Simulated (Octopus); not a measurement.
# BBr3 (SMILES BrB(Br)Br), step by step, part 4 of 4

Octopus 16.4. The steps go on from the part before.

## 5. Energy and gradient at PZ81 LDA (scalar, in the pseudopotentials, hscv_lda potentials, box margin 7.00001 angstrom, extra states 0, grid spacing 0.170025 angstrom, mix field default) (run 10)

Contents of geometry.xyz:

```xyz
4

Br    -1.541210    -0.941020     0.579090
B      0.000010     0.000000     0.000000
Br     1.704030    -0.448850     0.700740
Br    -0.162830     1.389870    -1.279830
```

Run with:

```console
$ OMP_NUM_THREADS=1 octopus > gs.log
```

Standard output:

```text
Version                : 16.4
************************** Calculation Mode **************************
Input: [CalculationMode = gs]
Input: [SpinComponents = unpolarized]
******************************* Space ********************************
Octopus will run in 3 dimension(s).
Octopus will treat the system as periodic in 0 dimension(s).
Input: [AllElectronType = no]
Input: [PseudopotentialSet = hscv_lda]
Reading Coordinates from geometry.xyz
****************************** Species *******************************
** Warning:
**   Eigenstate for l =  2 is not normalized
**   (abs(1 - norm) =     0.037212)
  Species 'Br'
    type             : pseudopotential
    file format      : QSO
    valence charge   : 7.0
    atomic number    :  35
    form on file     : semilocal
    orbital origin   : from file
    lmax             : 2
    llocal           : 2
    projectors per l : 1
    total projectors : 2
    application form : kleinman-bylander
    orbitals         :  2
    bound orbitals   :  2
** Warning:
**   Eigenstate for l =  0 is not normalized
**   (abs(1 - norm) =     0.003264)
** Warning:
**   Eigenstate for l =  1 is not normalized
**   (abs(1 - norm) =     0.018314)
  Species 'B'
    type             : pseudopotential
    file format      : QSO
    valence charge   : 3.0
    atomic number    :   5
    form on file     : semilocal
    orbital origin   : from file
    lmax             : 1
    llocal           : 1
    projectors per l : 1
    total projectors : 1
    application form : kleinman-bylander
    orbitals         :  4
    bound orbitals   :  4
Refinement of some symmetry elements was terminated before convergence was reached.
Some symmetry elements may remain unidentified.
***************************** Symmetries *****************************
Symmetry elements : (C3) 3*(C2) (S3) 4*(sigma)
Symmetry group    : D3h
Input: [CurvMethod = curv_affine]
Input: [DerivativesStencil = stencil_star]
Input: [SmearingFunction = semiconducting]
Input: [SymmetrizeDensity = no]
******************************* States *******************************
Total electronic charge  =       24.000
Number of states         =       12
States block-size        =        4
************************** Parallelization ***************************
Info: Octopus will run in *serial*
******************************** Grid ********************************
Simulation Box:
  Type = minimum
  Radius  [A] =   7.000
Main mesh:
  Spacing [A] = ( 0.170, 0.170, 0.170)    volume/point [A^3] =      0.00492
  # inner mesh =     457065
  # total mesh =     563763
  Grid Cutoff [eV] =  1300.765254    Grid Cutoff [Ry] =    95.604491
Input: [StatesPack = yes]
Input: [StatesOrthogonalization = cholesky_serial]
Info: the XCFunctional has been selected to match the pseudopotentials
      used in the calculation.
**************************** Theory Level ****************************
Input: [TheoryLevel = kohn_sham]
Exchange-correlation:
  Exchange
    Slater exchange (LDA)
  Correlation
    Perdew & Zunger (Modified) (LDA)
****************************** Hartree *******************************
Input: [DressedOrbitals = no]
The chosen Poisson solver is 'interpolating scaling functions'
Input: [FilterPotentials = filter_TS]
Info: Pseudopotential for Br
  Radii for localized parts:
    local part     =  1.6 A
    non-local part =  1.2 A
    orbitals       =  4.4 A
Info: Pseudopotential for B
  Radii for localized parts:
    local part     =  1.1 A
    non-local part =  1.0 A
    orbitals       =  2.6 A
Input: [RelativisticCorrection = non_relativistic]
Input: [DFTULevel = dft_u_none]
Input: [MagneticConstrain = 0]
****************** Approximate memory requirements *******************
Mesh
  global  :       4.3 MiB
  local   :      17.2 MiB
  total   :      21.5 MiB
States
  real    :      51.6 MiB (par_kpoints + par_states + par_domains)
  complex :     103.2 MiB (par_kpoints + par_states + par_domains)
Info: Generating external potential
      done.
Input: [InteractionTiming = timing_exact]
Info: Octopus initialization completed.
Info: Starting calculation mode.
Info: Allocating ground state wave-functions
      Block       1 contains       4 states:       1 -       4
      Block       2 contains       4 states:       5 -       8
      Block       3 contains       4 states:       9 -      12
Info: Ground-state allocation done.
**************************** Eigensolver *****************************
Input: [Eigensolver = cg]
Input: [Preconditioner = pre_filter]
Input: [PreconditionerFilterFactor = 0.5000]
Input: [SubspaceDiagonalization = standard]
Input: [MixField = potential] (what to mix during SCF cycles)
Input: [MixingScheme = broyden]
Info: Mixing uses    4 steps and restarts after   20 steps.
Input: [LCAOStart = lcao_states]
Input: [LCAOScaleFactor = 1.000]
Input: [LCAOMaximumOrbitalRadius = 10.58 A]
** Warning:
**   Cannot do LCAO for all states because there are not enough atomic orbitals.
**   Required: 12. Available: 10. 2 orbitals will be randomized.
Info: Unnormalized total charge =      8.949823
Info: Renormalized total charge =     24.000000
Info: Setting up Hamiltonian.
Info: Performing initial LCAO calculation with     10 orbitals.
Info: Getting Hamiltonian matrix elements.
Eigenvalues [eV]
 #st  Spin   Eigenvalue      Occupation
   1   --   -15.071862       2.000000
   2   --   -14.851124       2.000000
   3   --   -14.850678       2.000000
   4   --    11.373178       2.000000
   5   --    14.033746       2.000000
   6   --    14.055204       2.000000
   7   --    15.599616       2.000000
   8   --    19.991894       2.000000
   9   --    21.350766       2.000000
  10   --    21.357372       2.000000
Generating random wavefunctions for states       11 and above
Orthogonalizing wavefunctions.
Info: Ground-state restart information will be written to 'restart/gs'.
Info: SCF using real wavefunctions.
Info: Starting SCF iteration.
*********************** SCF CYCLE ITER #    1 ************************
 etot  = -1.49691452E+02 abs_ev   =  1.09E+12 rel_ev   =  1.66E+10
 ediff =        5.50E+00 abs_dens =  2.09E+01 rel_dens =  8.71E-01
Converged eigenvectors: 0
#  State  Eigenvalue [eV]  Occupation    Error
      1      -16.450519    2.000000   ( 1.0E-01)
      2      -16.360431    2.000000   ( 8.9E-02)
      3      -16.359787    2.000000   ( 9.0E-02)
      4       -3.443308    2.000000   ( 2.9E-01)
      5       -1.972333    2.000000   ( 3.5E-01)
      6       -1.967334    2.000000   ( 3.6E-01)
      7       -1.776989    2.000000   ( 3.1E-01)
      8        2.094811    2.000000   ( 4.4E-01)
      9        2.100423    2.000000   ( 4.5E-01)
     10        2.661690    2.000000   ( 6.1E-01)
     11        8.296321    2.000000   ( 2.1E+00)
     12       75.928863    2.000000   ( 3.9E+00)
                                                                     ^
*********************** SCF CYCLE ITER #    2 ************************
 etot  = -7.62729537E+02 abs_ev   =  3.86E+02 rel_ev   =  1.20E+00
 ediff =        2.25E+01 abs_dens =  9.50E+00 rel_dens =  3.96E-01
Converged eigenvectors: 0
#  State  Eigenvalue [eV]  Occupation    Error
      1      -26.891576    2.000000   ( 6.8E-02)
      2      -26.561786    2.000000   ( 7.3E-02)
      3      -26.553877    2.000000   ( 7.2E-02)
      4      -15.279163    2.000000   ( 6.1E-02)
      5      -14.541693    2.000000   ( 5.8E-02)
      6      -14.536475    2.000000   ( 6.3E-02)
      7      -14.035632    2.000000   ( 5.0E-02)
      8      -13.175036    2.000000   ( 7.5E-02)
      9      -13.170828    2.000000   ( 7.5E-02)
     10       -2.890576    2.000000   ( 1.0E-01)
     11        1.398248    2.000000   ( 4.0E-01)
     12        5.979099    2.000000   ( 8.7E-01)
                                                                     ^
[eigenvalue tables of the cycles between left out]
*********************** SCF CYCLE ITER #    3 ************************
 etot  = -1.59584946E+03 abs_ev   =  2.67E+02 rel_ev   =  4.55E-01
 ediff =        3.06E+01 abs_dens =  1.20E+01 rel_dens =  4.99E-01
*********************** SCF CYCLE ITER #    4 ************************
 etot  = -1.39669664E+03 abs_ev   =  1.23E+02 rel_ev   =  2.64E-01
 ediff =        7.32E+00 abs_dens =  3.88E+00 rel_dens =  1.61E-01
*********************** SCF CYCLE ITER #    5 ************************
 etot  = -1.43351333E+03 abs_ev   =  2.79E+01 rel_ev   =  5.66E-02
 ediff =        1.35E+00 abs_dens =  2.90E+00 rel_dens =  1.21E-01
*********************** SCF CYCLE ITER #    6 ************************
 etot  = -1.45336724E+03 abs_ev   =  1.36E+01 rel_ev   =  2.68E-02
 ediff =        7.30E-01 abs_dens =  2.67E-01 rel_dens =  1.11E-02
*********************** SCF CYCLE ITER #    7 ************************
 etot  = -1.31833322E+03 abs_ev   =  9.91E+01 rel_ev   =  2.43E-01
 ediff =        4.96E+00 abs_dens =  1.42E+00 rel_dens =  5.91E-02
*********************** SCF CYCLE ITER #    8 ************************
 etot  = -1.19693300E+03 abs_ev   =  8.61E+01 rel_ev   =  2.68E-01
 ediff =        4.46E+00 abs_dens =  1.24E+00 rel_dens =  5.19E-02
*********************** SCF CYCLE ITER #    9 ************************
 etot  = -1.19890520E+03 abs_ev   =  6.33E-01 rel_ev   =  1.97E-03
 ediff =        7.25E-02 abs_dens =  2.38E-01 rel_dens =  9.93E-03
*********************** SCF CYCLE ITER #   10 ************************
 etot  = -1.21265911E+03 abs_ev   =  1.36E+01 rel_ev   =  4.43E-02
 ediff =        5.05E-01 abs_dens =  3.05E+00 rel_dens =  1.27E-01
*********************** SCF CYCLE ITER #   11 ************************
 etot  = -1.19485803E+03 abs_ev   =  9.57E+00 rel_ev   =  3.20E-02
 ediff =        6.54E-01 abs_dens =  4.57E-01 rel_dens =  1.90E-02
*********************** SCF CYCLE ITER #   12 ************************
 etot  = -1.17885719E+03 abs_ev   =  8.93E+00 rel_ev   =  3.08E-02
 ediff =        5.88E-01 abs_dens =  5.00E-01 rel_dens =  2.08E-02
*********************** SCF CYCLE ITER #   13 ************************
 etot  = -1.17750611E+03 abs_ev   =  2.19E-01 rel_ev   =  7.56E-04
 ediff =        4.97E-02 abs_dens =  1.26E-01 rel_dens =  5.25E-03
*********************** SCF CYCLE ITER #   14 ************************
 etot  = -1.18238487E+03 abs_ev   =  2.73E+00 rel_ev   =  9.32E-03
 ediff =        1.79E-01 abs_dens =  1.26E-01 rel_dens =  5.26E-03
*********************** SCF CYCLE ITER #   15 ************************
 etot  = -1.18007033E+03 abs_ev   =  1.15E+00 rel_ev   =  3.95E-03
 ediff =        8.51E-02 abs_dens =  5.87E-02 rel_dens =  2.44E-03
*********************** SCF CYCLE ITER #   16 ************************
 etot  = -1.18002398E+03 abs_ev   =  7.54E-02 rel_ev   =  2.59E-04
 ediff =        1.70E-03 abs_dens =  1.63E-02 rel_dens =  6.79E-04
*********************** SCF CYCLE ITER #   17 ************************
 etot  = -1.18011122E+03 abs_ev   =  7.37E-02 rel_ev   =  2.53E-04
 ediff =        3.21E-03 abs_dens =  4.90E-03 rel_dens =  2.04E-04
*********************** SCF CYCLE ITER #   18 ************************
 etot  = -1.18012397E+03 abs_ev   =  7.04E-04 rel_ev   =  2.42E-06
 ediff =        4.68E-04 abs_dens =  4.27E-03 rel_dens =  1.78E-04
*********************** SCF CYCLE ITER #   19 ************************
 etot  = -1.18007318E+03 abs_ev   =  3.49E-02 rel_ev   =  1.20E-04
 ediff =        1.87E-03 abs_dens =  1.59E-03 rel_dens =  6.65E-05
*********************** SCF CYCLE ITER #   20 ************************
 etot  = -1.18006882E+03 abs_ev   =  3.37E-03 rel_ev   =  1.16E-05
 ediff =        1.60E-04 abs_dens =  3.69E-04 rel_dens =  1.54E-05
*********************** SCF CYCLE ITER #   21 ************************
 etot  = -1.18007393E+03 abs_ev   =  3.99E-03 rel_ev   =  1.37E-05
 ediff =        1.88E-04 abs_dens =  3.72E-04 rel_dens =  1.55E-05
*********************** SCF CYCLE ITER #   22 ************************
 etot  = -1.18007388E+03 abs_ev   =  2.36E-04 rel_ev   =  8.09E-07
 ediff =        1.86E-06 abs_dens =  7.74E-05 rel_dens =  3.22E-06
*********************** SCF CYCLE ITER #   23 ************************
 etot  = -1.18007346E+03 abs_ev   =  3.90E-04 rel_ev   =  1.34E-06
 ediff =        1.55E-05 abs_dens =  6.95E-05 rel_dens =  2.90E-06
*********************** SCF CYCLE ITER #   24 ************************
 etot  = -1.18007336E+03 abs_ev   =  1.07E-04 rel_ev   =  3.69E-07
 ediff =        3.70E-06 abs_dens =  2.30E-05 rel_dens =  9.60E-07
Converged eigenvectors: 0
#  State  Eigenvalue [eV]  Occupation    Error
      1      -21.694713    2.000000   ( 2.5E-06)
      2      -20.738658    2.000000   ( 4.3E-06)
      3      -20.738382    2.000000   ( 2.1E-06)
      4      -12.845553    2.000000   ( 1.1E-05)
      5      -10.664707    2.000000   ( 1.1E-06)
      6      -10.664557    2.000000   ( 5.5E-06)
      7       -9.451017    2.000000   ( 1.1E-06)
      8       -7.970479    2.000000   ( 4.0E-06)
      9       -7.970371    2.000000   ( 7.8E-06)
     10       -7.889645    2.000000   ( 2.6E-06)
     11       -7.889529    2.000000   ( 2.7E-06)
     12       -7.141873    2.000000   ( 2.1E-06)
                                                                     ^
*********************** SCF CYCLE ITER #   25 ************************
 etot  = -1.18007313E+03 abs_ev   =  1.94E-04 rel_ev   =  6.66E-07
 ediff =        8.36E-06 abs_dens =  1.20E-05 rel_dens =  5.00E-07
Converged eigenvectors: 0
#  State  Eigenvalue [eV]  Occupation    Error
      1      -21.694706    2.000000   ( 7.9E-07)
      2      -20.738652    2.000000   ( 2.4E-06)
      3      -20.738374    2.000000   ( 1.9E-06)
      4      -12.845545    2.000000   ( 2.6E-06)
      5      -10.664701    2.000000   ( 5.3E-07)
      6      -10.664550    2.000000   ( 3.3E-06)
      7       -9.451005    2.000000   ( 4.0E-07)
      8       -7.970472    2.000000   ( 2.4E-06)
      9       -7.970367    2.000000   ( 5.0E-06)
     10       -7.889631    2.000000   ( 1.7E-06)
     11       -7.889515    2.000000   ( 2.3E-06)
     12       -7.141867    2.000000   ( 1.9E-06)
                                                                     ^
Info: SCF converged in   25 iterations
** Warning:
**   Some of the states are not fully converged!
Info: Number of matrix-vector products:       5450
Octopus emitted 5 warnings.
```

Wall time 2 min (1 thread of Arm Neoverse V2, shared host); peak memory 0.37 GiB.

## 6. Overview of the runs

| run | level | grid spacing | box margin | energy (Eh) | dipole moment (D) | HOMO energy (eV) | largest force (eV/Å) | wall time |
| --- | --- | --- | --- | --- | --- | --- | --- | --- |
| 1 | PBEsol (scalar, in the pseudopotentials, pseudodojo_pbesol potentials, box margin 4 angstrom, extra states 0, grid spacing 0.221 angstrom, mix field default) | 0.221 | 4 | -50.148177 | 0.00 | -6.96 | 0.079 | 5.4 s |
| 2 | PBEsol (scalar, in the pseudopotentials, pseudodojo_pbesol potentials, box margin 4 angstrom, extra states 0, grid spacing 0.196 angstrom, mix field default) | 0.196 | 4 | -50.148770 | 0.00 | -6.95 | 0.021 | 11 s |
| 3 | PBEsol (scalar, in the pseudopotentials, pseudodojo_pbesol potentials, box margin 4 angstrom, extra states 0, grid spacing 0.170025 angstrom, mix field default) | 0.170025 | 4 | -50.147161 | 0.00 | -6.95 | 0.006 | 15 s |
| 4 | PBEsol (scalar, in the pseudopotentials, pseudodojo_pbesol potentials, box margin 4 angstrom, extra states 0, grid spacing 0.15 angstrom, mix field default) | 0.15 | 4 | -50.145262 | 0.00 | -6.95 | 0.007 | 22 s |
| 5 | PBEsol (scalar, in the pseudopotentials, pseudodojo_pbesol potentials, box margin 4 angstrom, extra states 0, grid spacing 0.133 angstrom, mix field default) | 0.133 | 4 | -50.145528 | 0.00 | -6.95 | 0.005 | 34 s |
| 6 | PZ81 LDA (scalar, in the pseudopotentials, hscv_lda potentials, box margin 3.5 angstrom, extra states 0, grid spacing 0.17 angstrom, mix field default) | 0.17 | 3.5 | -43.360324 | 0.00 | -7.01 | 0.249 | 19 s |
| 7 | PZ81 LDA (scalar, in the pseudopotentials, hscv_lda potentials, box margin 4 angstrom, extra states 0, grid spacing 0.17 angstrom, mix field default) | 0.17 | 4 | -43.365506 | 0.00 | -7.10 | 0.188 | 27 s |
| 8 | PZ81 LDA (scalar, in the pseudopotentials, hscv_lda potentials, box margin 4.99998 angstrom, extra states 0, grid spacing 0.170025 angstrom, mix field default) | 0.170025 | 4.99998 | -43.366822 | 0.00 | -7.14 | 0.170 | 47 s |
| 9 | PZ81 LDA (scalar, in the pseudopotentials, hscv_lda potentials, box margin 6.00002 angstrom, extra states 0, grid spacing 0.170025 angstrom, mix field default) | 0.170025 | 6.00002 | -43.366885 | 0.00 | -7.14 | 0.170 | 77 s |
| 10 | PZ81 LDA (scalar, in the pseudopotentials, hscv_lda potentials, box margin 7.00001 angstrom, extra states 0, grid spacing 0.170025 angstrom, mix field default) | 0.170025 | 7.00001 | -43.366888 | 0.00 | -7.14 | 0.170 | 2 min |

Convergence of the total energy of singlet BBr3 with the grid spacing, against the last point:

| grid spacing | from the last (mEh) | wall time |
| --- | --- | --- |
| 0.221 Å | -2.649 | 5.4 s |
| 0.196 Å | -3.241 | 11 s |
| 0.170025 Å | -1.632 | 15 s |
| 0.15 Å | +0.266 | 22 s |
| 0.133 Å | +0.000 | 34 s |

Convergence of the HOMO energy of singlet BBr3 with the grid spacing, against the last point:

| grid spacing | from the last (eV) | wall time |
| --- | --- | --- |
| 0.221 Å | -0.0030 | 5.4 s |
| 0.196 Å | -0.0004 | 11 s |
| 0.170025 Å | -0.0012 | 15 s |
| 0.15 Å | +0.0004 | 22 s |
| 0.133 Å | +0.0000 | 34 s |

## 7. What came out

What follows sums up all 4 parts.

| quantity | value |
| --- | --- |
| run 10, PZ81 LDA: total energy | -43.36689 Eh |
| run 10, PZ81 LDA: dipole moment | 0.00 D |
| run 10, PZ81 LDA: HOMO energy | -7.14 eV |
| run 10, PZ81 LDA: largest force on an atom | 0.170 eV/Å |

**Reading.** For the total energy of singlet BBr3 to stay within 2 mEh of the last point, 0.170025 Å is the first point of the series from which all later ones do (15 s against 34 s). For the total energy of singlet BBr3 to stay within 0.5 mEh of the last point, 0.15 Å is the first point of the series from which all later ones do (22 s against 34 s). For the HOMO energy of singlet BBr3 to stay within 0.001 eV of the last point, 0.15 Å is the first point of the series from which all later ones do (22 s against 34 s). Totals of different functionals can't be ranked against each other. All runs together took 6.3 min, the longest 2 min.
